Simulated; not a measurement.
# In2O3: relaxing the atoms, part 2 of 3

The task, for In2O3: 5 runs in a chain (relaxing the atoms).

DFT LDA, scalar-relativistic, plane waves, PAW. The steps go on from the part before.

## 5. Relaxing the atoms

Contents of input.yaml:

```yaml
crystal:
  lattice:
    - [2.68361197, 1.54938409, 4.52292661]
    - [-2.68361197, 1.54938409, 4.52292661]
    - [0.0, -3.09876819, 4.52292661]
  atoms:
    - { symbol: In, position: [0.3615444, 0.3615444, 0.3615444] }
    - { symbol: In, position: [0.1384556, 0.1384556, 0.1384556] }
    - { symbol: In, position: [0.6384556, 0.6384556, 0.6384556] }
    - { symbol: In, position: [0.8615445, 0.8615445, 0.8615445] }
    - { symbol: O, position: [0.5429146, 0.9570855, 0.2500001] }
    - { symbol: O, position: [0.25, 0.5429146, 0.9570855] }
    - { symbol: O, position: [0.9570855, 0.2500001, 0.5429145] }
    - { symbol: O, position: [0.4570854, 0.0429145, 0.75] }
    - { symbol: O, position: [0.75, 0.4570855, 0.0429145] }
    - { symbol: O, position: [0.0429145, 0.7499999, 0.4570855] }
scf:
  occupations: { method: fixed }
output:
  forces: true
  stress: true
  write_density: true
  write_potential: true
  elf: true
  volumetric_format: npy
hamiltonian:
  xc: lda
kpoints:
  mp_grid: { grid: [5, 5, 5] }
relax:
  f_tol: 0.01
```

Started as:

```console
> dft run input.yaml --threads 8 --pin off --max-ram 18432MiB --backend cpu --events-out ev --progress --plain --runs-dir out
```

Log:

```text
Warning: the atoms were moved onto the symmetric positions of the space group found under crystal.symmetry.tolerance 1.0e-5 (fractional; no operation is sought that the atoms, as they stand in a round, miss by more than twice it, and no atom is moved by as much as it), and the run uses the moved positions. Before a round's move an operation carried an atom to 1.50e-6 Å from where it should land, the largest such distance. Atom 3 (counting from 0) moved farthest, by 1.02e-6 Å; the longest move in fractions of the cell, of whichever atom, is 0.01 of the tolerance, in 1 round. To run the atoms as typed, lower crystal.symmetry.tolerance until the operations that they miss are no longer found, or set crystal.symmetry.detect: false (a key that needs symmetry detection or time reversal refuses this as the deck is read). The positions used, in the order of the run's atom list: position: [0.361544425, 0.361544425, 0.361544425]; position: [0.13845557499999997, 0.138455575, 0.138455575]; position: [0.6384555749999999, 0.638455575, 0.638455575]; position: [0.861544425, 0.8615444250000001, 0.8615444250000001]; position: [0.5429145249999999, 0.9570854750000001, 0.25]; position: [0.24999999999999997, 0.542914525, 0.9570854750000001]; position: [0.957085475, 0.25, 0.542914525]; position: [0.457085475, 0.04291452500000001, 0.75]; position: [0.75, 0.457085475, 0.042914524999999995]; position: [0.04291452500000001, 0.75, 0.457085475]; The lattice was moved too: crystal.lattice keeps the space group found at crystal.symmetry.tolerance 1.0e-5 only nearly: the operation that it misses by the most changes a squared length by the fraction 1.28e-9. The run uses the lattice that is a stretch of the typed one, with no rotation, onto the one that keeps every operation to a double's rounding (on a very oblique basis the stretch itself rounds by more); the deck's lattice vector that moved farthest moved by 2.06e-9 Å. To run the lattice as typed, set crystal.symmetry.tolerance under 1.27e-9, the least fraction by which an operation that the lattice misses changes a squared length (the same key also sets how far an atom may lie from its image, so lowering it can lose operations that the atoms keep only within it), or set crystal.symmetry.detect: false, as for the atoms. crystal.lattice made exact, in Å and degrees: [[2.6836119700461865, 1.5493840916400008, 4.522926610570937], [-2.6836119700461865, 1.5493840916400008, 4.522926610570937], [0.0, -3.0987681882800016, 4.522926608858126]]. Pasted over the deck's crystal.lattice, beside positions in fractional coordinates, it runs the same cell (given as lengths and angles, that cell in the form's own orientation, a rigid turn of the misfit's size from the one run here, for which a checkpoint.post_process_only pass over this run's state can be refused: where this run relaxes nothing, give such a pass this deck's own crystal.lattice, as typed; behind a relaxation, as crystal.lattice, the state's own cell, identity.cell in its checkpoint.json), and a matrix so pasted ends this notice, except on a very skew basis of the lattice, where the rounding of the pasted numbers themselves can read as a misfit: the cell is then moved again, and that move is told again. The lattice as run is in this notice's lattice.as_run_ang field (Run.prep()["deck_notices"] in Python, the deck_notice line of an events file, deck_notices of dft run --dry-run=json, or deck_notices in record.json in the deck's checkpoint.write directory).
Warning: output.stress: scf.convergence.dr2_threshold = 1e-7 eV (the SCF's general default) is looser than the 1e-9 eV advised for a printed stress (1e-10 eV for each atom of the cell: 10). What an SCF threshold leaves in a stress goes as its square root, and in the free energy as the threshold itself, and one threshold admits the most on a small cell: of the crystals measured, under no hybrid functional and no lock of the moments, on runs that ended without the residual-converged pass, on stresses that held no estimate of that error, the worst erred by over 100 MPa in a component at 1e-7 eV an atom and by under 5 at 1e-10. Every solve of this run answers to scf.convergence.dr2_threshold, and the tensor of one is reported: a single SCF on the reported geometry and on this run's grids (its basis.xc_grid and basis.ecutrho_ratio typed), with scf.convergence.dr2_threshold at 1e-9 eV or tighter, prints it and tightens no other solve. Else set scf.convergence.dr2_threshold to 1e-9 eV or tighter. The threshold is an SCF's pass mark: one that does not reach it within its budget of iterations ends unconverged, or closes short of it on a stop that the run arms, and scf.convergence.dr2_threshold's page says what that costs each kind of run
Warning: RAYON_NUM_THREADS=8 ignored (pool sized by the plan → 8); use --threads N
Engine: dft, aarch64-unknown-linux-gnu
Pseudopotentials: kind: paw
Pseudopotential: In, paw, valence charge 13, recommended cutoff 420 eV (normal), In.paw
Pseudopotential: O, paw, valence charge 6, recommended cutoff 420 eV (normal), O.paw
Functional definition: SPW92
  exchange = slater_x
  correlation = pw_c
Crystal: 10 atoms, lattice volume = 112.836 Å³
Basis set: ecut = 420 eV, 2175 PW (Γ)
Bands: 54, of which v1, the nominal top of the filled ones, is band 44 counted from 1 (43 counted from 0)
Symmetry: 12 space group operations
Space group: R-3c (ITA 167), of the structure as read, at distance tolerance 4.8e-5 Å
k-points: 19 of 125
Non-local potential: In, projectors of the file, l = 0: 2, l = 1: 2, l = 2: 2, l = 3: 2
Non-local potential: O, projectors of the file, l = 0: 2, l = 1: 2, l = 2: 1
PAW form: soft (Blöchl's): semilocal exchange-correlation on the pseudo side does not see the compensation charge
PAW frozen core: In, regenerated for the run's functional, and the local potential with it (the file was generated under x = pbe(κ = 0.804, μ = 0.2195149727645171), c = pbe(β = 0.06672455060314922))
PAW frozen core: O, regenerated for the run's functional, and the local potential with it (the file was generated under x = pbe(κ = 0.804, μ = 0.2195149727645171), c = pbe(β = 0.06672455060314922))
PAW one-centre angular grid: In, 590 points (default); XC on 64 Gauss nodes
PAW one-centre angular grid: O, 110 points (default); XC on 64 Gauss nodes
Initial density: superposition of atomic densities (neutral atoms: chi_scale 0, normalization atom), corrected by the library's trained network
Initial wavefunctions: pseudopotential atomic-orbital guess
Functional: x = slater, c = lda
SCF iter   1: F=—  HF=-25160.860482 eV  |F-HF|=—  |Δ(HF+E_count)|=         —  Δρ=1.96e-2  dr2=3.45e-1  ethr=1.77e-3  ⟨swp⟩=4.7  Hψ=3762  notcnv=0  defer=147
preconditioner: auto → Resta (q_TF=auto, 2.618 Å⁻¹)  ε∞=4.8  [insulator: Δε(μ)=1.625 eV  Ē_g=16.787 eV  n_scr=26 (ndim 8)  ℏωp=32.8 eV  f_vac=0.001  ε∞_Penn≈4.8]
SCF iter   2: F=—  HF=-25160.759646 eV  |F-HF|=—  |Δ(HF+E_count)|=   1.01e-1  Δρ=5.30e-3  dr2=1.50e-2  ethr=3.93e-4  ⟨swp⟩=2.2  Hψ=1550  notcnv=0  defer=150
SCF iter   3: F=—  HF=-25160.754623 eV  |F-HF|=—  |Δ(HF+E_count)|=   5.02e-3  Δρ=1.99e-3  dr2=2.66e-3  ethr=1.71e-5  ⟨swp⟩=2.0  Hψ=1689  notcnv=0  defer=152
SCF iter   4: F=—  HF=-25160.753749 eV  |F-HF|=—  |Δ(HF+E_count)|=   8.73e-4  Δρ=4.79e-4  dr2=1.41e-4  ethr=3.02e-6  ⟨swp⟩=3.0  Hψ=1692  notcnv=0  defer=152
SCF iter   5: F=—  HF=-25160.753732 eV  |F-HF|=—  |Δ(HF+E_count)|=   1.71e-5  Δρ=6.94e-5  dr2=3.60e-6  ethr=1.60e-7  ⟨swp⟩=1.4  Hψ=980  notcnv=0  defer=102
SCF iter   6: F=-25160.753733 eV  HF=-25160.753733 eV  |F-HF|=4.23e-8  |Δ(HF+E_count)|=   7.27e-7  Δρ=9.61e-6  dr2=1.33e-7  ethr=2.84e-9  ⟨swp⟩=9.0  Hψ=6907  notcnv=0
SCF 1 converged in 6 iterations: F = -25160.753733 eV  dr2 = 1.33e-7
relax step   1: F+E_penalty+E_count = -25160.75373257 eV  Δ(F+E_penalty+E_count) = +0.000e0 eV  max|allowed force component| = 1.438e-2 eV/Å  Δτ_max = 0.0000 Å  (6 SCF iters, dr2 threshold 2.50e-6 eV, accepted)
Initial density: handed on by an earlier stage of this run
Initial wavefunctions: those handed on with the density
iter 1 solved again at ethr=3.00e-8 eV; its pass at ethr=3.10e-3 eV (dr2=2.64e-5 eV) is discarded
SCF iter   1: F=—  HF=-25160.753773 eV  |F-HF|=—  |Δ(HF+E_count)|=         —  Δρ=1.94e-4  dr2=2.70e-5  ethr=3.00e-8  ⟨swp⟩=2.2  Hψ=3127  notcnv=0  defer=99
preconditioner: auto → Resta (q_TF=auto, 2.618 Å⁻¹)  ε∞=4.8  [insulator: Δε(μ)=1.795 eV  Ē_g=16.866 eV  n_scr=26 (ndim 8)  ℏωp=32.8 eV  f_vac=0.001  ε∞_Penn≈4.8]
SCF iter   2: F=—  HF=-25160.753763 eV  |F-HF|=—  |Δ(HF+E_count)|=   1.02e-5  Δρ=7.53e-5  dr2=3.51e-6  ethr=3.00e-8  ⟨swp⟩=2.0  Hψ=1309  notcnv=0  defer=99
SCF iter   3: F=—  HF=-25160.753761 eV  |F-HF|=—  |Δ(HF+E_count)|=   1.34e-6  Δρ=1.29e-5  dr2=1.13e-7  ethr=3.99e-9  ⟨swp⟩=2.1  Hψ=1385  notcnv=0  defer=99
SCF iter   4: F=-25160.753761 eV  HF=-25160.753761 eV  |F-HF|=1.23e-8  |Δ(HF+E_count)|=   1.14e-8  Δρ=5.30e-6  dr2=3.36e-8  ethr=1.14e-10  ⟨swp⟩=8.0  Hψ=6087  notcnv=0
SCF 2 converged in 4 iterations: F = -25160.753761 eV  dr2 = 3.36e-8
relax step   2: F+E_penalty+E_count = -25160.75376147 eV  Δ(F+E_penalty+E_count) = -2.890e-5 eV  max|allowed force component| = 3.744e-3 eV/Å  Δτ_max = 0.0010 Å  (4 SCF iters, accepted)
NSCF: frozen V_eff on 19 k-points
the band table was solved once a step of the walk had ended and its energy, with any forces and stress, was formed, with the checks that follow a solve (4904 applications of the Hamiltonian). They found nothing against the state; the energy, forces and stress were not computed again (output.eigenvalues in the input reference)
SCF converged after 4 iterations
Free energy (F): -25160.753761 eV
Harris-Foulkes:  -25160.753761 eV  (|F-HF|=1.23e-8)
Internal energy: -25160.753761 eV  (E = F + TS)
E sigma→0 (E₀):  -25160.753761 eV
Fermi energy:    10.463446 eV
--- Per-component energies (eV) ---
  E_band       = 162.587157
  E_kinetic    = 2053.329339
  E_local      = -5432.554808  (includes V_loc(G=0)·N_el)
  E_nonlocal   = 1801.734233
  E_hartree    = 2090.603389
  E_xc         = -1289.810774
  E_vxc        = -966.164601  (∫ρ·V_xc dr)
  E_paw        = -16972.513177  (= ΣΔE_a)
  E_vpaw       = -1474.985610  (= ΣTr[D̂ρ^β])
  E_aug_tail   = 0.015222  (compensation charges beyond the density's cutoff)
  E_ewald      = -7413.276860
  E_core_change = 1.719675  (= ΣΔE_core)
  E_smearing   = -0.000000  (= −TS)
  E_closure    = -0.000000  (closes the sum)
  Σ components = -25160.753761   (vs F -25160.753761, Δ=0.00e0)
--- Forces (eV/Å), atoms counted from 1 ---
  atom   1  In     0.00000000     0.00000000    -0.00374432
  atom   2  In     0.00000000    -0.00000000     0.00374432
  atom   3  In    -0.00000000    -0.00000000     0.00374432
  atom   4  In    -0.00000000     0.00000000    -0.00374432
  atom   5  O     -0.00346158    -0.00000000     0.00000000
  atom   6  O      0.00173079    -0.00299782    -0.00000000
  atom   7  O      0.00173079     0.00299782     0.00000000
  atom   8  O      0.00346158     0.00000000    -0.00000000
  atom   9  O     -0.00173079     0.00299782     0.00000000
  atom  10  O     -0.00173079    -0.00299782    -0.00000000
  max |Σ_I F_I| component: 1.39e-17 eV/Å
--- Stress (GPa, compression-positive) ---
       19.106555       0.000000       0.000000
       -0.000000      19.106555      -0.000000
        0.000000      -0.000000      19.329769
  P = ⅓ Tr σ = 19.1810 GPa (191.810 kbar)
--- Band table (eV; the first three rows and the last of 19) ---
  k-point 0: bands = ["-7.7859", "-6.5766", "-6.5766", "-6.3315", "-6.3315", "-6.1442", "-1.8905", "-1.8905", "-1.6619", "-1.6293", "-1.6293", "-1.5156", "-1.4585", "-1.4585", "-1.3820", "-1.3820", "-1.2980", "-1.2980", "-1.1288", "-1.1102", "-1.1102", "-1.0318", "-0.7127", "-0.7127", "0.1561", "0.1561", "4.3790", "4.3911", "5.7921", "5.7921", "6.6337", "7.1240", "7.2611", "7.2878", "7.2878", "9.5631", "9.5631", "9.9797", "10.0024", "10.0024", "10.1511", "10.1511", "10.4609", "10.4609", "12.2584", "16.0748", "17.5177", "17.6997", "20.1420", "20.6589", "20.6589", "20.7949", "20.7949", "20.8873"]
  k-point 1: bands = ["-7.6442", "-6.5635", "-6.5449", "-6.4555", "-6.3570", "-6.2024", "-1.8666", "-1.8289", "-1.6941", "-1.6883", "-1.6216", "-1.5043", "-1.4283", "-1.4217", "-1.4190", "-1.4068", "-1.3185", "-1.3080", "-1.1843", "-1.1326", "-1.1121", "-0.8932", "-0.7614", "-0.6694", "-0.0614", "0.0968", "4.4294", "4.5693", "5.4160", "6.3366", "6.3518", "7.0688", "7.7192", "7.9552", "7.9982", "8.5418", "9.2171", "9.3375", "9.9499", "9.9624", "10.1498", "10.2074", "10.2454", "10.4287", "13.3539", "16.5889", "17.3322", "17.3629", "19.3770", "19.3948", "20.5858", "20.8113", "21.2510", "21.5615"]
  k-point 2: bands = ["-7.2724", "-6.8170", "-6.5080", "-6.4612", "-6.4190", "-6.3235", "-1.8304", "-1.7801", "-1.6845", "-1.6803", "-1.5803", "-1.5615", "-1.5332", "-1.4879", "-1.3778", "-1.3503", "-1.3298", "-1.2911", "-1.2201", "-1.1361", "-1.1179", "-1.0017", "-0.5809", "-0.5662", "-0.3484", "-0.1336", "4.6549", "4.9415", "5.2425", "6.2724", "6.9072", "7.1680", "7.8842", "7.9713", "8.3038", "8.8795", "8.9659", "9.0996", "9.4412", "9.6368", "9.8054", "9.8869", "10.3462", "10.4566", "15.0919", "16.5152", "16.9784", "17.0739", "18.8056", "19.2166", "20.1524", "20.1760", "21.1463", "21.1607"]
  k-point 18: bands = ["-7.0648", "-6.9462", "-6.5457", "-6.4753", "-6.4152", "-6.3705", "-1.7978", "-1.7342", "-1.7324", "-1.6991", "-1.6687", "-1.6242", "-1.5223", "-1.4822", "-1.4747", "-1.4500", "-1.2307", "-1.2205", "-1.1656", "-1.1016", "-1.0136", "-0.9522", "-0.8634", "-0.8382", "-0.0768", "0.0101", "4.9270", "4.9379", "6.1826", "6.4485", "6.8408", "7.0825", "7.3637", "7.7490", "8.1528", "8.4931", "8.8062", "8.8918", "9.3991", "9.6875", "9.7206", "10.0318", "10.1292", "10.3225", "15.5823", "15.9289", "17.8522", "18.0449", "18.6745", "19.1110", "20.0152", "20.1711", "21.0809", "21.4124"]
--- Relaxed structure (2 steps of the walk, 2 accepted, 0 SCFs on fresh bases) ---
  F+E_penalty+E_count = -25160.75376147 eV   max|allowed force component| = 3.744e-3 eV/Å
  atoms:
    - { symbol: In, position: [0.3614713186632716, 0.3614713186632716, 0.36147131866327153] }
    - { symbol: In, position: [0.1385286813367284, 0.13852868133672844, 0.13852868133672838] }
    - { symbol: In, position: [0.6385286813367286, 0.6385286813367287, 0.6385286813367285] }
    - { symbol: In, position: [0.8614713186632716, 0.8614713186632719, 0.8614713186632714] }
    - { symbol: O, position: [0.5430192943624053, 0.9569807056375947, 0.24999999999999983] }
    - { symbol: O, position: [0.24999999999999994, 0.5430192943624055, 0.9569807056375945] }
    - { symbol: O, position: [0.9569807056375947, 0.25000000000000006, 0.5430192943624054] }
    - { symbol: O, position: [0.45698070563759463, 0.043019294362405536, 0.75] }
    - { symbol: O, position: [0.75, 0.4569807056375946, 0.043019294362405314] }
    - { symbol: O, position: [0.04301929436240548, 0.7500000000000001, 0.4569807056375945] }
```

It took 4.2 s on 8 threads of Arm Neoverse N1, shared host; peak memory 0.63 GiB.

The steps of the relaxation:

```csv
step,energy from step 1 (eV/cell),largest force component (eV/Å)
1,0.0000,0.0144
2,0.0000,0.0037
```

Step 1 is the start.

The maps below are laid out on this run's own conventional cell (a, b, c = 5.367, 5.367, 13.569 Å).

Density in a lattice plane of the grid's cell (edges 5.37 and 13.57 Å, at 0.333 of the third edge), which holds In and O.

Values in e/Å³, 12 rows by 6 columns:
```
6.35 0.79 0.06 0.24 1.62 0.53
0.20 0.18 0.19 0.06 0.04 0.06
0.06 0.78 6.12 0.50 1.68 0.25
0.20 0.12 0.19 0.52 7.00 0.62
6.35 0.25 0.06 0.15 0.17 1.48
0.18 0.12 0.18 0.51 6.92 0.61
0.06 0.75 6.20 0.51 1.62 0.24
0.20 0.18 0.20 0.06 0.04 0.06
6.30 0.75 0.06 0.24 1.68 0.54
0.20 0.12 0.20 0.58 7.00 0.56
0.06 0.25 6.22 1.33 0.17 0.15
0.18 0.12 0.18 0.57 6.92 0.55
```
Columns run along the first of these edges and rows up along the second, over one cell in 6 and 12 even steps from the bottom left corner. Atoms in the plane (fractional): In at (0.67, 0.69), In at (0.67, 0.47), In at (0.67, 0.97), In at (0.67, 0.19), O at (0.96, 0.58), O at (0.37, 0.08).

ELF in the same plane.

Values, 12 rows by 6 columns:
```
0.49 0.70 0.03 0.14 0.23 0.29
0.29 0.09 0.29 0.05 0.03 0.05
0.03 0.70 0.51 0.26 0.22 0.14
0.29 0.09 0.29 0.18 0.03 0.18
0.49 0.36 0.03 0.07 0.08 0.78
0.28 0.08 0.27 0.19 0.02 0.18
0.03 0.71 0.50 0.27 0.23 0.14
0.30 0.09 0.28 0.05 0.03 0.05
0.47 0.70 0.03 0.14 0.22 0.30
0.30 0.09 0.28 0.18 0.03 0.18
0.03 0.37 0.49 0.80 0.08 0.07
0.28 0.08 0.27 0.18 0.02 0.19
```
Columns run along the first of these edges and rows up along the second, over one cell in 6 and 12 even steps from the bottom left corner. Atoms in the plane (fractional): In at (0.67, 0.69), In at (0.67, 0.47), In at (0.67, 0.97), In at (0.67, 0.19), O at (0.96, 0.58), O at (0.37, 0.08).

Both are smooth fields of the valence electrons: close to the nuclei they are not physical.

The highest ELF values outside the cores: 0.84 in the shell around O, 0.6 Å from O.

(Continued in part 3 of 3.)
